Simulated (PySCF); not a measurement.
# C7H10: a tour of settings, part 2 of 2

PySCF 2.14.0. Atoms count from 0. Earlier steps stand in the parts before.

## 6. NMR shieldings: PBE0/pcSseg-0

What the job is given:

```
{"job": {"kind": "nmr", "xc": "PBE0", "basis": "pcSseg-0", "pop": true, "scf": {"guess": "1e", "max_cycle": 73}}, "charge": 0, "multiplicity": 1}
C      0.822107     1.915297     0.882179
C      1.195917     1.208888    -0.178323
C      0.506471     0.026258    -0.675428
C      0.954488    -0.637513    -1.740805
C     -0.709778    -0.429239     0.048513
C     -1.885136     0.143336    -0.153719
C     -0.497831    -1.559223     1.009485
H     -0.050802     1.654806     1.457767
H      1.372799     2.781540     1.207631
H      2.076239     1.498431    -0.738812
H      1.834722    -0.322531    -2.276851
H      0.448732    -1.510665    -2.116799
H     -2.773059    -0.180278     0.363733
H     -2.002994     0.956613    -0.849671
H     -0.091771    -2.424118     0.486370
H      0.223433    -1.268483     1.773143
H     -1.430535    -1.841089     1.491675
```

With the program's defaults for keys left out, this is: GIAO PBE0/pcSseg-0 NMR shielding, non-relativistic, gas phase.

Log:

```text
final grid: 132176 points
cycle   1  E = -210.5239821266  dE =  2.884e+00  |g| = 6.612e+00  |ddm| = 1.020e+02
cycle   2  E = -215.3645812354  dE = -4.841e+00  |g| = 8.515e+00  |ddm| = 1.036e+02
cycle   3  E = -253.6347771568  dE = -3.827e+01  |g| = 5.506e+00  |ddm| = 2.931e+01
cycle   4  E = -268.7013533104  dE = -1.507e+01  |g| = 3.088e+00  |ddm| = 2.716e+01
cycle   5  E = -268.5921162418  dE =  1.092e-01  |g| = 3.087e+00  |ddm| = 5.673e+00
cycle   6  E = -270.6516510792  dE = -2.060e+00  |g| = 1.876e+00  |ddm| = 2.957e+00
cycle   7  E = -271.0957686506  dE = -4.441e-01  |g| = 1.474e+00  |ddm| = 2.124e+00
cycle   8  E = -271.4772109757  dE = -3.814e-01  |g| = 9.497e-01  |ddm| = 1.575e+00
cycle   9  E = -271.6932673757  dE = -2.161e-01  |g| = 5.173e-01  |ddm| = 1.093e+00
cycle  10  E = -271.7613354738  dE = -6.807e-02  |g| = 1.158e-01  |ddm| = 8.298e-01
cycle  11  E = -271.7641498231  dE = -2.814e-03  |g| = 7.037e-02  |ddm| = 2.652e-01
cycle  12  E = -271.7654335750  dE = -1.284e-03  |g| = 1.560e-02  |ddm| = 9.509e-02
cycle  13  E = -271.7654907774  dE = -5.720e-05  |g| = 7.454e-03  |ddm| = 2.823e-02
cycle  14  E = -271.7655063850  dE = -1.561e-05  |g| = 1.036e-03  |ddm| = 8.834e-03
cycle  15  E = -271.7655066382  dE = -2.532e-07  |g| = 4.341e-04  |ddm| = 2.022e-03
cycle  16  E = -271.7655066794  dE = -4.119e-08  |g| = 1.397e-04  |ddm| = 5.744e-04
cycle  17  E = -271.7655066837  dE = -4.314e-09  |g| = 6.806e-05  |ddm| = 2.687e-04
cycle  18  E = -271.7655066849  dE = -1.155e-09  |g| = 1.318e-05  |ddm| = 8.541e-05
cycle  19  E = -271.7655066849  dE = -4.798e-11  |g| = 3.770e-06  |ddm| = 1.913e-05
converged SCF energy = -271.7655066849

GIAO shielding tensors (ppm)
atom      isotropic    diamagn.    paramagn.     s11        s22        s33       span
  0 C       64.951     257.965    -193.013    -44.968     62.705    177.117    222.084
  1 C       45.987     259.351    -213.363    -69.030     51.747    155.246    224.276
  2 C       33.543     264.261    -230.718    -79.875     27.086    153.417    233.292
  3 C       65.551     255.363    -189.812    -32.548     68.866    160.334    192.883
  4 C       41.117     263.345    -222.228    -80.854     43.070    161.134    241.988
  5 C       66.340     256.514    -190.174    -41.420     81.762    158.677    200.098
  6 C      164.885     246.074     -81.188    144.198    156.807    193.651     49.454
  7 H       27.481      32.800      -5.320     25.206     25.981     31.255      6.049
  8 H       27.680      29.171      -1.491     25.896     27.297     29.847      3.951
  9 H       26.682      31.138      -4.456     25.378     25.816     28.851      3.473
 10 H       27.798      31.325      -3.527     25.309     27.145     30.939      5.631
 11 H       27.810      31.720      -3.910     24.934     26.968     31.526      6.592
 12 H       27.581      31.632      -4.052     24.529     27.335     30.878      6.348
 13 H       27.974      32.221      -4.247     24.469     27.227     32.225      7.756
 14 H       31.113      30.260       0.853     26.847     30.252     36.240      9.393
 15 H       30.968      29.968       1.000     26.883     30.436     35.585      8.702
 16 H       31.153      30.964       0.189     27.631     29.442     36.384      8.752
```

Run time: 8.4 s. Hardware: 1 thread of Arm Neoverse V2, shared host; peak memory 0.55 GiB.

Despite a poor start guess, the SCF converged in 19 cycles.

In short: δ C2 162.3, C4 154.7, C1 149.8, C0 130.9, H9 6.61, H7 5.81 ppm.

## 7. Run by run: electronic excitations

Excitations and ground-state properties, with basis size and wall time:

```csv
run,lowest singlet (eV),brightest (eV),f,gap (eV),α (Å³),μ (D),functions,time
PBE/MINI,4.73,7.03,0.753,4.16,7.97,0.31,45,5.8 s
PBE0/pcseg-1 in methanol,5.25,6.20,0.850,5.89,15.61,0.51,148,17 s
```

## 8. Comparing the runs: NMR shifts

Shifts (ppm) of some atoms, chosen among heavy atoms and hydrogens apart, with basis size and wall time:

```csv
run,C2,C1,C0,C3,C5,H11,H13,functions,time
PBE0/def2-SVP,151.4,137.6,116.9,116.2,114.3,5.07,4.80,148,13 s
PBE0/pcSseg-0,162.3,149.8,130.9,130.3,129.5,5.48,5.32,83,8.4 s
```

## 9. Summary of results

This closing draws on all 2 parts.

```
                                                              quantity                                               value
                                             lowest singlet (PBE/MINI)                         4.73 eV (262 nm), f = 0.004
                              brightest single state of those computed                         state 5, 7.03 eV, f = 0.753
                                                        lowest triplet                                             3.31 eV
                                13C shifts against TMS (PBE0/def2-SVP)  151.4, 144.5, 137.6, 116.9, 116.2, 114.3, 26.5 ppm
1H shifts against TMS (PBE0/def2-SVP, means over atoms taken as alike)  6.50, 5.58, 5.32, 5.26, 5.16, 5.07, 4.80, 1.91 ppm
                                           range of the lowest singlet                                     4.73 to 5.25 eV
                                              range of the shift of C5                                  114.3 to 129.5 ppm
                                         property runs in this session     5, of which 0 failed and 2 gave unsound results
```

In words: Single values in the summary come from the first run of each kind that ended normally (PBE/MINI; PBE0/def2-SVP), which need not be the best level. A minimal basis gives no usable values, so read them as a test of settings alone. The lowest singlet, at 4.73 eV, is HOMO−1→LUMO 0.82, HOMO→LUMO 0.17 and is weak; of the 12 states computed, the strongest absorption comes from state 5 at 7.03 eV. The lowest triplet lies 1.41 eV below the lowest singlet. The basis of PBE/MINI has no diffuse functions, so Rydberg states are missing and the high states are unreliable. The lowest singlet runs from 4.73 eV (PBE/MINI) to 5.25 eV (PBE0/pcseg-1 in methanol), while the orbital gap spans 4.16 to 5.89 eV. The lowest state need not be the same one in every run. The runs solved for a few states only, so the brightest column depends on that window. Across the 2 runs the shift of C5 moves most, between 114.3 (PBE0/def2-SVP) and 129.5 ppm (PBE0/pcSseg-0).
